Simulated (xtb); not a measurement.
**C2H6CdO (CdMe(OMe)): levels of theory compared**

Wanted: a comparison of 3 runs (GFN-FF, GFN2-xTB, GFN1-xTB) of C2H6CdO (CdMe(OMe)). 

The results are computed with xtb 6.7.1.

1 further run of the same task is left out (set aside as unsound or not needed).

**1. The system as given**

C2H6CdO: 10 atoms, total charge 0, spin state singlet. SMILES: `C[O][Cd][CH3]`. The shape comes from GFN1-xTB, which is rough for such elements, and wasn't checked as a minimum.

Bond lengths: Cd1–C2 2.127 Å, Cd1–O6 2.042 Å, O6–C7 1.392 Å, C2–H3 1.086 Å, C2–H4 1.087 Å, C2–H5 1.088 Å, C7–H8 1.106 Å, C7–H9 1.105 Å, C7–H10 1.106 Å. Some angles: C2–Cd1–O6 134.3°, Cd1–O6–C7 137.5°, Cd1–C2–H3 112.7°, Cd1–C2–H4 109.2°, Cd1–C2–H5 106.4°, O6–C7–H8 113.0°, O6–C7–H9 109.1°, O6–C7–H10 112.9°, H3–C2–H4 109.3°, H3–C2–H5 109.6°.

**2. Energy and gradient at GFN-FF (run 1)**

mol.xyz reads:

```xyz
10
CdMe(OMe)
Cd    -0.62267    -0.04489     0.64257
C     -0.03017    -0.64707     2.59459
H     -0.84056    -1.09948     3.15858
H      0.34685     0.21678     3.13607
H      0.77051    -1.37150     2.46299
O      0.33599     0.11432    -1.15306
C      0.05745     0.60429    -2.42616
H     -0.81603     0.11512    -2.89663
H      0.92677     0.41749    -3.08288
H     -0.12815     1.69493    -2.43608
```

Run with:

```
$ xtb mol.xyz --gff --grad > run.log
```

What it wrote:

```text
* xtb version 6.7.1
[...]
         ::                     SUMMARY                     ::
         :::::::::::::::::::::::::::::::::::::::::::::::::::::
         :: total energy              -1.268792154710 Eh    ::
         :: gradient norm              0.026437391463 Eh/a0 ::
         ::.................................................::
         :: bond energy               -1.257863442011 Eh    ::
         :: angle energy               0.001832453143 Eh    ::
         :: torsion energy             0.000027937147 Eh    ::
         :: repulsion energy           0.042805452637 Eh    ::
         :: electrostat energy        -0.052369210355 Eh    ::
         :: dispersion energy         -0.003319596191 Eh    ::
         :: HB energy                  0.000000000000 Eh    ::
         :: XB energy                  0.000000000000 Eh    ::
         :: bonded atm energy          0.000094250920 Eh    ::
         :: external energy            0.000000000000 Eh    ::
         :: add. restraining           0.000000000000 Eh    ::
         :: total charge               0.000000000000 e     ::
[...]
molecular dipole:
                 x           y           z       tot (Debye)
 q only:       -0.363       0.076       0.300       1.213
           -------------------------------------------------
          | TOTAL ENERGY               -1.268792154710 Eh   |
          | GRADIENT NORM               0.026437391463 Eh/α |
           -------------------------------------------------
########################################################################
[WARNING] Runtime exception occurred
-1- gfnff_setup: Could not read topology file.
########################################################################
[...]
```

Standard error:

```text
normal termination of xtb
```

Run time: 0.017 s. Hardware: 1 thread of Intel Xeon Platinum 8559C (Emerald Rapids), shared host.

**3. Energy and forces at GFN2-xTB (run 2)**

struc.tmol reads:

```
$coord
     -1.176675766021     -0.084829805734      1.214281315901  cd
     -0.057013037180     -1.222785083462      4.903064505693  c
     -1.588428191315     -2.077716079504      5.968851142720  h
      0.655451506326      0.409654829296      5.926313407655  h
      1.456052876285     -2.591759379924      4.654376547692  h
      0.634929080613      0.216033490567     -2.178967605261  o
      0.108564765860      1.141942599850     -4.584777934522  c
     -1.542073209478      0.217545271467     -5.473837384375  h
      1.751341480519      0.788941759770     -5.825798875086  h
     -0.242168402871      3.202953500412     -4.603524017678  h
$end
```

Run with:

```
$ xtb struc.tmol --json --grad --chrg 0 | tee struc.out
```

What it wrote:

```text
* xtb version 6.7.1
[...]
          :  # basis functions                  22          :
[...]
          :  # electrons                        22          :
[...]
          :  Hamiltonian                  GFN2-xTB          :
[...]
          :  net charge                          0          :
          :  unpaired electrons                  0          :
[...]
   *** convergence criteria satisfied after 12 iterations ***
[...]
         ::                     SUMMARY                     ::
         :::::::::::::::::::::::::::::::::::::::::::::::::::::
         :: total energy             -11.926736296476 Eh    ::
         :: gradient norm              0.013272552246 Eh/a0 ::
         :: HOMO-LUMO gap              3.096332867517 eV    ::
         ::.................................................::
         :: SCC energy               -12.037286963431 Eh    ::
         :: -> isotropic ES            0.082744032443 Eh    ::
         :: -> anisotropic ES          0.005757531734 Eh    ::
         :: -> anisotropic XC          0.004175285263 Eh    ::
         :: -> dispersion             -0.004003401078 Eh    ::
         :: repulsion energy           0.110550666955 Eh    ::
         :: add. restraining           0.000000000000 Eh    ::
         :: total charge              -0.000000000000 e     ::
         :::::::::::::::::::::::::::::::::::::::::::::::::::::
[...]
        11        2.0000           -0.3566741              -9.7056 (HOMO)
        12                         -0.2428860              -6.6093 (LUMO)
[...]
          | TOTAL ENERGY              -11.926736296476 Eh   |
          | GRADIENT NORM               0.013272552246 Eh/α |
          | HOMO-LUMO GAP               3.096332867517 eV   |
           -------------------------------------------------
[...]
```

Standard error:

```text
normal termination of xtb
```

Run time: 0.026 s. Hardware: 1 thread of Intel Xeon Platinum 8559C (Emerald Rapids), shared host.

**4. Energy and gradient at GFN1-xTB (run 3)**

mol.xyz reads:

```xyz
10
C2H6CdO
Cd    -0.622670    -0.044890     0.642570
C     -0.030170    -0.647070     2.594590
H     -0.840560    -1.099480     3.158580
H      0.346850     0.216780     3.136070
H      0.770510    -1.371500     2.462990
O      0.335990     0.114320    -1.153060
C      0.057450     0.604290    -2.426160
H     -0.816030     0.115120    -2.896630
H      0.926770     0.417490    -3.082880
H     -0.128150     1.694930    -2.436080
```

Run with:

```
$ xtb mol.xyz --json --gfn 1 --grad > mol.out 2> xtb.err
```

What it wrote:

```text
* xtb version 6.7.1
[...]
          :  # basis functions                  28          :
[...]
          :  # electrons                        22          :
[...]
          :  Hamiltonian                  GFN1-xTB          :
[...]
          :  net charge                          0          :
          :  unpaired electrons                  0          :
[...]
   *** convergence criteria satisfied after 11 iterations ***
[...]
         ::                     SUMMARY                     ::
         :::::::::::::::::::::::::::::::::::::::::::::::::::::
         :: total energy             -12.946757618395 Eh    ::
         :: gradient norm              0.000751894016 Eh/a0 ::
         :: HOMO-LUMO gap              3.352607839085 eV    ::
         ::.................................................::
         :: SCC energy               -13.054994607693 Eh    ::
         :: -> electrostatic           0.072103501835 Eh    ::
         :: repulsion energy           0.110603740499 Eh    ::
         :: dispersion energy         -0.002366751202 Eh    ::
         :: halogen bond corr.         0.000000000000 Eh    ::
         :: add. restraining           0.000000000000 Eh    ::
         :: total charge              -0.000000000000 e     ::
         :::::::::::::::::::::::::::::::::::::::::::::::::::::
[...]
        11        2.0000           -0.3813849             -10.3780 (HOMO)
        12                         -0.2581788              -7.0254 (LUMO)
[...]
          | TOTAL ENERGY              -12.946757618395 Eh   |
          | GRADIENT NORM               0.000751894016 Eh/α |
          | HOMO-LUMO GAP               3.352607839085 eV   |
           -------------------------------------------------
[...]
```

Standard error:

```text
normal termination of xtb
```

Run time: 0.026 s. Hardware: 1 thread of Intel Xeon Platinum 8559C (Emerald Rapids), shared host.

**5. The series**

```csv
run,level,energy (Eh),dipole moment (D),dispersion energy (kJ/mol),largest force (eV/Å),wall time
1,GFN-FF,-1.268792,1.21,-8.72,0.808,0.017 s
2,GFN2-xTB,-11.926736,3.45,-10.51,0.494,0.026 s
3,GFN1-xTB,-12.946758,3.75,-6.21,0.018,0.026 s
```

**6. Results**

| quantity | value |
| --- | --- |
| run 3: total energy | -12.94676 Eh |
| run 3: dipole moment | 3.75 D |
| run 3: HOMO energy | -10.38 eV |
| run 3: LUMO energy | -7.03 eV |
| run 3: HOMO–LUMO gap | 3.35 eV |
| run 3: dispersion energy | -6.21 kJ/mol |
| run 3: largest force on an atom | 0.018 eV/Å |

In words: The dipole moment (its size) runs from 1.21 D (GFN-FF) to 3.75 D (GFN1-xTB). Force-field and semi-empirical energies have zeros of their own, so their totals don't compare. All runs together took 0.069 s, the longest 0.026 s.
